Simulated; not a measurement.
**CH4BrInO: geometry optimisation**

Aim: relax CH4BrInO at this level.

The runs use an electronic-structure code; RKS PBE0-D4/def2-SVP.

## Step 1: The system as given

SMILES `O[CH2][InH][Br]`, 8 atoms, charge 0, spin multiplicity 1.

Atoms are counted from 1 here; the program's logs count them from 0.

Bond lengths: O1–C2 1.392 Å, O1–H5 0.985 Å, C2–In3 2.227 Å, C2–H6 1.117 Å, C2–H7 1.108 Å, In3–Br4 2.582 Å, In3–H8 1.738 Å. Angles: C2–O1–H5 107.8°, O1–C2–In3 108.7°, O1–C2–H6 114.8°, O1–C2–H7 109.5°, In3–C2–H6 106.1°, In3–C2–H7 109.3°, H6–C2–H7 108.4°, C2–In3–Br4 95.1°, C2–In3–H8 153.5°, Br4–In3–H8 111.4°.

Coordinates:

```
O    -0.3793    1.4364   -0.6985
C     0.4046    0.9051    0.3222
In    0.4593   -1.3102    0.1017
Br   -1.9670   -1.5132   -0.7576
H    -1.2244    0.9312   -0.7233
H     0.0274    1.1037    1.3544
H     1.4347    1.3062    0.2436
H     1.2448   -2.8591    0.1576
```

## Step 2: Relaxation

Contents of input.yaml:

```yaml
crystal:
  periodic: [false, false, false]
  atoms:
    - { symbol: O, position_ang: [-0.379313, 1.436352, -0.698535] }
    - { symbol: C, position_ang: [0.404593, 0.905131, 0.322152] }
    - { symbol: In, position_ang: [0.459275, -1.31016, 0.101675] }
    - { symbol: Br, position_ang: [-1.96697, -1.513229, -0.757635] }
    - { symbol: H, position_ang: [-1.224448, 0.931177, -0.723348] }
    - { symbol: H, position_ang: [0.027351, 1.10369, 1.354426] }
    - { symbol: H, position_ang: [1.434676, 1.306171, 0.243627] }
    - { symbol: H, position_ang: [1.244827, -2.859133, 0.157638] }
basis:
  gaussian: { orbitals: def2-SVP }
hamiltonian:
  xc: pbe0
  dispersion: d4
output:
  forces: true
relax:
  f_tol: 0.003
  max_steps: 120
```

Run with:

```
dft run input.yaml --threads 1 --pin off --max-ram 2560MiB --backend cpu --events-out ev --progress --plain --runs-dir out
```

Standard output:

```text
Warning: RAYON_NUM_THREADS=1 ignored (pool sized by the plan → 1); use --threads N
The last accepted step is kept in <dir> (removed where the run ends without a failure and the disk answers)
Engine: dft, x86_64-unknown-linux-gnu
Functional definition: PBE0
  parameter a = 0.25
  parameter kappa = 0.804
  parameter beta = 0.06672455060314922
  exchange = (1 - a)*pbe_x(kappa = kappa, mu = beta*pi^2/3) + a*exact_x
  correlation = pbe_c(beta = beta)
1213 factors; integrals over basis functions are off by at most 3.7e-4 eV
mean field evaluation 1: about -78342.4212 eV, gradient 4.6e1 eV
mean field evaluation 2: about -78322.3601 eV, gradient 1.0e2 eV
mean field evaluation 4: about -78347.3209 eV, gradient 7.1e0 eV
mean field evaluation 8: about -78347.4511 eV, gradient 4.6e-1 eV
mean field evaluation 16: about -78347.4516 eV, gradient 2.2e-5 eV
mean field -78347.45158755 eV, -2879.2157400323 hartree, gradient 2.2e-5 eV, S^2 0.000000; 0 other end points of the search recorded, 0 dependent functions left out
the calculation of the forces begins
reference -78347.45161978 eV, -2879.2157412169 hartree; 37, 37 occupied and 69, 69 virtual orbitals, 1213 factors
relax step   1: F+E_penalty+E_count = -78347.59804918 eV  Δ(F+E_penalty+E_count) = +0.000e0 eV  max|allowed force component| = 5.398e-1 eV/Å  Δτ_max = 0.0000 Å  (28 SCF iters, accepted)
these checks for a lower state are left out or cut short: starts, cluster_reference, orbital_swaps, neighbouring_geometries, increment
1213 factors; integrals over basis functions are off by at most 3.6e-4 eV
mean field -78347.47082280 eV, -2879.2164469148 hartree, gradient 1.3e-5 eV, S^2 0.000000; 0 other end points of the search recorded, 0 dependent functions left out
the calculation of the forces begins
reference -78347.47085518 eV, -2879.2164481047 hartree; 37, 37 occupied and 69, 69 virtual orbitals, 1213 factors
relax step   2: F+E_penalty+E_count = -78347.61743215 eV  Δ(F+E_penalty+E_count) = -1.938e-2 eV  max|allowed force component| = 2.919e-1 eV/Å  Δτ_max = 0.0746 Å  (29 SCF iters, accepted)
these checks for a lower state are left out or cut short: starts, cluster_reference, orbital_swaps, neighbouring_geometries, increment
1213 factors; integrals over basis functions are off by at most 3.6e-4 eV
mean field -78347.47727306 eV, -2879.2166839573 hartree, gradient 8.8e-5 eV, S^2 0.000000; 0 other end points of the search recorded, 0 dependent functions left out
the calculation of the forces begins
reference -78347.47730538 eV, -2879.2166851453 hartree; 37, 37 occupied and 69, 69 virtual orbitals, 1213 factors
relax step   3: F+E_penalty+E_count = -78347.62379863 eV  Δ(F+E_penalty+E_count) = -6.366e-3 eV  max|allowed force component| = 9.524e-2 eV/Å  Δτ_max = 0.0465 Å  (25 SCF iters, accepted)
these checks for a lower state are left out or cut short: starts, cluster_reference, orbital_swaps, neighbouring_geometries, increment
1213 factors; integrals over basis functions are off by at most 3.5e-4 eV
mean field evaluation 32: about -78347.4544 eV, gradient 2.0e-3 eV
mean field -78347.47901748 eV, -2879.2167480637 hartree, gradient 9.8e-6 eV, S^2 0.000000; 0 other end points of the search recorded, 0 dependent functions left out
the calculation of the forces begins
reference -78347.47904984 eV, -2879.2167492531 hartree; 37, 37 occupied and 69, 69 virtual orbitals, 1213 factors
relax step   4: F+E_penalty+E_count = -78347.62501846 eV  Δ(F+E_penalty+E_count) = -1.220e-3 eV  max|allowed force component| = 4.450e-2 eV/Å  Δτ_max = 0.0239 Å  (30 SCF iters, accepted)
these checks for a lower state are left out or cut short: starts, cluster_reference, orbital_swaps, neighbouring_geometries, increment
1213 factors; integrals over basis functions are off by at most 3.5e-4 eV
mean field -78347.47969428 eV, -2879.2167729356 hartree, gradient 1.0e-5 eV, S^2 0.000000; 0 other end points of the search recorded, 0 dependent functions left out
the calculation of the forces begins
reference -78347.47972667 eV, -2879.2167741258 hartree; 37, 37 occupied and 69, 69 virtual orbitals, 1213 factors
relax step   5: F+E_penalty+E_count = -78347.62548577 eV  Δ(F+E_penalty+E_count) = -4.673e-4 eV  max|allowed force component| = 2.870e-2 eV/Å  Δτ_max = 0.0171 Å  (30 SCF iters, accepted)
these checks for a lower state are left out or cut short: starts, cluster_reference, orbital_swaps, neighbouring_geometries, increment
1213 factors; integrals over basis functions are off by at most 3.5e-4 eV
mean field -78347.48019384 eV, -2879.2167912941 hartree, gradient 1.0e-5 eV, S^2 0.000000; 0 other end points of the search recorded, 0 dependent functions left out
the calculation of the forces begins
reference -78347.48022625 eV, -2879.2167924851 hartree; 37, 37 occupied and 69, 69 virtual orbitals, 1213 factors
relax step   6: F+E_penalty+E_count = -78347.62579761 eV  Δ(F+E_penalty+E_count) = -3.118e-4 eV  max|allowed force component| = 2.577e-2 eV/Å  Δτ_max = 0.0270 Å  (30 SCF iters, accepted)
these checks for a lower state are left out or cut short: starts, cluster_reference, orbital_swaps, neighbouring_geometries, increment
1213 factors; integrals over basis functions are off by at most 3.5e-4 eV
mean field -78347.48024098 eV, -2879.2167930264 hartree, gradient 2.5e-5 eV, S^2 0.000000; 0 other end points of the search recorded, 0 dependent functions left out
the calculation of the forces begins
reference -78347.48027338 eV, -2879.2167942174 hartree; 37, 37 occupied and 69, 69 virtual orbitals, 1213 factors
relax step   7: F+E_penalty+E_count = -78347.62586274 eV  Δ(F+E_penalty+E_count) = -6.513e-5 eV  max|allowed force component| = 1.757e-2 eV/Å  Δτ_max = 0.0123 Å  (23 SCF iters, accepted)
these checks for a lower state are left out or cut short: starts, cluster_reference, orbital_swaps, neighbouring_geometries, increment
1213 factors; integrals over basis functions are off by at most 3.5e-4 eV
mean field -78347.48028810 eV, -2879.2167947581 hartree, gradient 1.7e-5 eV, S^2 0.000000; 0 other end points of the search recorded, 0 dependent functions left out
the calculation of the forces begins
reference -78347.48032050 eV, -2879.2167959489 hartree; 37, 37 occupied and 69, 69 virtual orbitals, 1213 factors
relax step   8: F+E_penalty+E_count = -78347.62592468 eV  Δ(F+E_penalty+E_count) = -6.195e-5 eV  max|allowed force component| = 1.506e-2 eV/Å  Δτ_max = 0.0049 Å  (23 SCF iters, accepted)
these checks for a lower state are left out or cut short: starts, cluster_reference, orbital_swaps, neighbouring_geometries, increment
1213 factors; integrals over basis functions are off by at most 3.5e-4 eV
mean field evaluation 64: about -78347.4548 eV, gradient 6.1e-1 eV
mean field -78347.48026923 eV, -2879.2167940646 hartree, gradient 1.2e-5 eV, S^2 0.000000; 0 other end points of the search recorded, 0 dependent functions left out
the calculation of the forces begins
reference -78347.48030161 eV, -2879.2167952548 hartree; 37, 37 occupied and 69, 69 virtual orbitals, 1213 factors
relax step   9: F+E_penalty+E_count = -78347.62594464 eV  Δ(F+E_penalty+E_count) = -1.996e-5 eV  max|allowed force component| = 2.588e-2 eV/Å  Δτ_max = 0.0083 Å  (24 SCF iters, accepted)
these checks for a lower state are left out or cut short: starts, cluster_reference, orbital_swaps, neighbouring_geometries, increment
1213 factors; integrals over basis functions are off by at most 3.5e-4 eV
mean field -78347.48028674 eV, -2879.2167947083 hartree, gradient 5.9e-5 eV, S^2 0.000000; 0 other end points of the search recorded, 0 dependent functions left out
the calculation of the forces begins
reference -78347.48031913 eV, -2879.2167958985 hartree; 37, 37 occupied and 69, 69 virtual orbitals, 1213 factors
relax step  10: F+E_penalty+E_count = -78347.62597506 eV  Δ(F+E_penalty+E_count) = -3.042e-5 eV  max|allowed force component| = 4.519e-3 eV/Å  Δτ_max = 0.0018 Å  (20 SCF iters, accepted)
these checks for a lower state are left out or cut short: starts, cluster_reference, orbital_swaps, neighbouring_geometries, increment
1213 factors; integrals over basis functions are off by at most 3.5e-4 eV
mean field -78347.48029996 eV, -2879.2167951939 hartree, gradient 3.2e-5 eV, S^2 0.000000; 0 other end points of the search recorded, 0 dependent functions left out
the calculation of the forces begins
reference -78347.48033234 eV, -2879.2167963841 hartree; 37, 37 occupied and 69, 69 virtual orbitals, 1213 factors
relax step  11: F+E_penalty+E_count = -78347.62597580 eV  Δ(F+E_penalty+E_count) = -7.384e-7 eV  max|allowed force component| = 2.344e-3 eV/Å  Δτ_max = 0.0008 Å  (19 SCF iters, accepted)
1213 factors; integrals over basis functions are off by at most 3.5e-4 eV
mean field -78347.48029996 eV, -2879.2167951939 hartree, gradient 3.2e-5 eV, S^2 0.000000; 1 other end points of the search recorded, 0 dependent functions left out
the calculation of the forces begins
reference -78347.48033234 eV, -2879.2167963841 hartree; 37, 37 occupied and 69, 69 virtual orbitals, 1213 factors
Total energy: -78347.62600819 eV, -2879.2221498726 hartree
Atom 0 at    -0.403241     1.459625    -0.648975 Å, force    -0.000164    -0.000903     0.000148 eV/Å
Atom 1 at     0.409699     0.879490     0.315491 Å, force     0.000210     0.001437     0.000477 eV/Å
Atom 2 at     0.407530    -1.298968     0.079022 Å, force     0.000661    -0.001844    -0.002344 eV/Å
Atom 3 at    -1.950033    -1.578982    -0.840014 Å, force    -0.000412    -0.000165     0.000103 eV/Å
Atom 4 at    -1.240264     0.972779    -0.686405 Å, force     0.000010    -0.000183     0.000026 eV/Å
Atom 5 at     0.098397     1.098860     1.356547 Å, force     0.000083     0.000964     0.000384 eV/Å
Atom 6 at     1.435445     1.258823     0.193234 Å, force     0.000180    -0.000299     0.000504 eV/Å
Atom 7 at     1.242457    -2.791629     0.231100 Å, force    -0.000567     0.000993     0.000702 eV/Å
Dipole moment:     0.558822    -0.037489     0.419316 e Å
```

Run time: 61 s. Hardware: 1 thread of Intel Xeon Platinum 8375C at 2.90GHz (Ice Lake), shared host; peak memory 0.29 GiB.

The steps of the relaxation:

```
step  energy from step 1 (eV)  largest force component (eV/Å)
   1                   0.0000                          0.5398
   2                  -0.0194                          0.2919
   3                  -0.0258                          0.0952
   4                  -0.0270                          0.0445
   5                  -0.0274                          0.0287
   6                  -0.0277                          0.0258
   7                  -0.0278                          0.0176
   8                  -0.0279                          0.0151
   9                  -0.0279                          0.0259
  10                  -0.0279                          0.0045
  11                  -0.0279                          0.0023
```

Bond lengths before and after, largest changes first:

```
   bond  before (Å)  after (Å)  change (Å)
In3–Br4       2.582      2.546      -0.036
 C2–In3       2.227      2.191      -0.036
 In3–H8       1.738      1.717      -0.021
  O1–H5       0.985      0.969      -0.016
  C2–H6       1.117      1.109      -0.008
  C2–H7       1.108      1.100      -0.008
  O1–C2       1.392      1.388      -0.004
```

## Step 3: Results

| quantity | value |
| --- | --- |
| energy gained | 0.0279 eV |
| root mean square move | 0.073 Å |
| dipole moment | 3.36 D |

**Reading.** Bond lengths: O1–C2 1.388 Å, O1–H5 0.969 Å, C2–In3 2.191 Å, C2–H6 1.109 Å, C2–H7 1.100 Å, In3–Br4 2.546 Å, In3–H8 1.717 Å. Angles: C2–O1–H5 108.8°, O1–C2–In3 109.9°, O1–C2–H6 113.9°, O1–C2–H7 108.9°, In3–C2–H6 107.3°, In3–C2–H7 109.4°, H6–C2–H7 107.3°, C2–In3–Br4 98.6°, C2–In3–H8 148.7°, Br4–In3–H8 112.7°. No frequencies were computed here.
